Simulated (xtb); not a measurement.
**GFN2-xTB run of C3H6GeS (SMILES CC#[C][GeH2][SH])**

What is the energy change on altering one bond length of C3H6GeS at GFN2-xTB? 

The calculation is run with xtb 6.7.1.

15 further runs of the same task are left out: 15 set aside as unsound or not needed.

## Step 1: The structure to begin with

The species is C3H6GeS (11 atoms), meant as a singlet with charge 0. As SMILES, `CC#[C][GeH2][SH]`. The shape comes from GFN2-xTB, which is rough for such elements, and wasn't checked as a minimum. This is one conformer, not always the lowest.

Bond lengths: C1–C2 1.445 Å, C2–C3 1.207 Å, C3–Ge4 1.896 Å, Ge4–S5 2.206 Å, C1–H6 1.089 Å, C1–H7 1.089 Å, C1–H8 1.089 Å, Ge4–H9 1.500 Å, Ge4–H10 1.509 Å, S5–H11 1.326 Å. Some angles: C1–C2–C3 178.7°, C2–C3–Ge4 177.3°, C3–Ge4–S5 110.2°, C2–C1–H6 110.0°, C2–C1–H7 109.9°, C2–C1–H8 109.9°, C3–Ge4–H9 110.3°, C3–Ge4–H10 108.7°, S5–Ge4–H9 107.1°, S5–Ge4–H10 110.4°.

## Step 2: Energy and forces at GFN2-xTB

File in.coord:

```
$coord angs
    -0.7771800    -2.1525000     1.0551300  C
    -0.2327400    -0.8969200     0.5920800  C
     0.2443700     0.1474300     0.2214300  C
     0.9181800     1.8048400    -0.4065100  Ge
    -0.3787800     2.5990500    -2.0051800  S
    -0.5494600    -2.9429400     0.3410500  H
    -1.8580900    -2.0709300     1.1618300  H
    -0.3436100    -2.4110100     2.0205500  H
     0.9243300     2.8176000     0.7003900  H
     2.3196800     1.5929900    -0.9233500  H
    -0.2666900     1.5123800    -2.7574300  H
$end
```

Started as:

```
$ xtb in.coord --chrg 0 --gfn2 --grad | tee run.log
```

Log:

```text
* xtb version 6.7.1
[...]
          :  # basis functions                  38          :
[...]
          :  # electrons                        28          :
[...]
          :  Hamiltonian                  GFN2-xTB          :
[...]
          :  net charge                          0          :
          :  unpaired electrons                  0          :
[...]
   *** convergence criteria satisfied after 13 iterations ***
[...]
         ::                     SUMMARY                     ::
         :::::::::::::::::::::::::::::::::::::::::::::::::::::
         :: total energy             -14.609633554846 Eh    ::
         :: gradient norm              0.000592253638 Eh/a0 ::
         :: HOMO-LUMO gap              4.754169270132 eV    ::
         ::.................................................::
         :: SCC energy               -14.829619249239 Eh    ::
         :: -> isotropic ES            0.003425747668 Eh    ::
         :: -> anisotropic ES          0.000999613458 Eh    ::
         :: -> anisotropic XC          0.009556778126 Eh    ::
         :: -> dispersion             -0.006563704037 Eh    ::
         :: repulsion energy           0.219985694393 Eh    ::
         :: add. restraining           0.000000000000 Eh    ::
         :: total charge              -0.000000000000 e     ::
         :::::::::::::::::::::::::::::::::::::::::::::::::::::
[...]
        14        2.0000           -0.3810922             -10.3700 (HOMO)
        15                         -0.2063797              -5.6159 (LUMO)
[...]
     #   Z          covCN         q      C6AA      α(0)
     1   6          3.753    -0.091    22.292     6.733
     2   6          1.962    -0.014    31.448     9.056
     3   6          1.877    -0.100    33.900     9.404
     4  32          3.662     0.182   168.275    23.300
     5  16          1.812    -0.303   154.173    20.899
     6   1          0.925     0.063     2.165     2.301
     7   1          0.925     0.065     2.146     2.291
     8   1          0.925     0.063     2.161     2.299
     9   1          0.938    -0.014     3.307     2.843
    10   1          0.936    -0.018     3.391     2.879
    11   1          0.923     0.167     1.281     1.770
[...]
     #   Z sym  total        # sym  WBO       # sym  WBO       # sym  WBO
 ---------------------------------------------------------------------------
     1   6      3.994 --     2      1.071     6      0.960     7      0.960
                             8      0.960
     2   6      3.977 --     3      2.777     1      1.071
     3   6      3.963 --     2      2.777     4      0.930
     4  32      3.727 --     5      1.014     3      0.930     9      0.831
                            10      0.820
     5  16      2.129 --     4      1.014    11      0.931
     6   1      0.995 --     1      0.960
     7   1      0.995 --     1      0.960
     8   1      0.995 --     1      0.960
     9   1      0.999 --     4      0.831
    10   1      0.999 --     4      0.820
    11   1      0.972 --     5      0.931
[...]
molecular dipole:
                 x           y           z       tot (Debye)
 q only:        0.105      -1.042       0.335
   full:        0.172      -1.180       0.392       3.190
molecular quadrupole (traceless):
[...]
          | TOTAL ENERGY              -14.609633554846 Eh   |
          | GRADIENT NORM               0.000592253638 Eh/α |
          | HOMO-LUMO GAP               4.754169270132 eV   |
           -------------------------------------------------
[...]
```

Standard error:

```text
normal termination of xtb
```

Run time: 0.039 s. Hardware: 1 thread of Arm Neoverse N1, shared host.

## Step 3: The distorted shape, same level

File coord:

```
$coord angs
    -0.7802550    -2.6588980     0.5016610  C
    -0.2358150    -1.4033180     0.0386110  C
     0.2412950    -0.3589680    -0.3320390  C
     0.9151050     1.2984420    -0.9599790  Ge
    -0.3818550     2.0926520    -2.5586490  S
    -0.5525350    -3.4493380    -0.2124190  H
    -1.8611650    -2.5773280     0.6083610  H
    -0.3466850    -2.9174080     1.4670810  H
     0.9243300     2.8176000     0.7003900  H
     2.3166050     1.0865920    -1.4768190  H
    -0.2697650     1.0059820    -3.3108990  H
$end
```

Started as:

```
$ xtb coord --grad --gfn 2 > xtb.out 2> xtb.err
```

Log (excerpt; [...] marks lines left out):

```text
* xtb version 6.7.1
[...]
          :  # basis functions                  38          :
[...]
          :  # electrons                        28          :
[...]
          :  Hamiltonian                  GFN2-xTB          :
[...]
          :  net charge                          0          :
          :  unpaired electrons                  0          :
[...]
   *** convergence criteria satisfied after 14 iterations ***
[...]
         ::                     SUMMARY                     ::
         :::::::::::::::::::::::::::::::::::::::::::::::::::::
         :: total energy             -14.561063349613 Eh    ::
         :: gradient norm              0.062274670096 Eh/a0 ::
         :: HOMO-LUMO gap              3.089242342174 eV    ::
         ::.................................................::
         :: SCC energy               -14.774667989196 Eh    ::
         :: -> isotropic ES            0.001141672234 Eh    ::
         :: -> anisotropic ES          0.001553905017 Eh    ::
         :: -> anisotropic XC          0.011432889486 Eh    ::
         :: -> dispersion             -0.007460590393 Eh    ::
         :: repulsion energy           0.213604639584 Eh    ::
         :: add. restraining           0.000000000000 Eh    ::
         :: total charge               0.000000000000 e     ::
         :::::::::::::::::::::::::::::::::::::::::::::::::::::
[...]
        14        2.0000           -0.3874529             -10.5431 (HOMO)
        15                         -0.2739253              -7.4539 (LUMO)
[...]
molecular dipole:
                 x           y           z       tot (Debye)
 q only:        0.039      -1.541      -0.098
   full:        0.129      -1.825      -0.183       4.674
molecular quadrupole (traceless):
[...]
          | TOTAL ENERGY              -14.561063349613 Eh   |
          | GRADIENT NORM               0.062274670096 Eh/α |
          | HOMO-LUMO GAP               3.089242342174 eV   |
           -------------------------------------------------
[...]
```

Standard error:

```text
normal termination of xtb
```

Run time: 0.038 s. Hardware: 1 thread of Arm Neoverse N1, shared host.

## Step 4: What came out

At GFN2-xTB:

| quantity | value |
| --- | --- |
| first shape: total energy | -14.60963 Eh |
| first shape: dipole moment | 3.19 D |
| first shape: HOMO energy | -10.37 eV |
| first shape: LUMO energy | -5.62 eV |
| first shape: HOMO–LUMO gap | 4.75 eV |
| first shape: dispersion energy | -17.23 kJ/mol |
| first shape: largest force on an atom | 0.013 eV/Å |
| first shape: mean polarisability (D4 model) | 83.8 bohr³ |
| distorted shape: total energy | -14.56106 Eh |
| distorted shape: dipole moment | 4.67 D |
| distorted shape: HOMO energy | -10.54 eV |
| distorted shape: LUMO energy | -7.45 eV |
| distorted shape: HOMO–LUMO gap | 3.09 eV |
| distorted shape: dispersion energy | -19.59 kJ/mol |
| distorted shape: largest force on an atom | 2.255 eV/Å |
| distorted shape: mean polarisability (D4 model) | 93.6 bohr³ |
| energy change with the Ge4–H9 bond stretched from 1.500 to 2.251 Å | 1.322 eV |

What this shows: With the Ge4–H9 bond stretched from 1.500 to 2.251 Å the energy rises by 1.32 eV (30 kcal/mol).
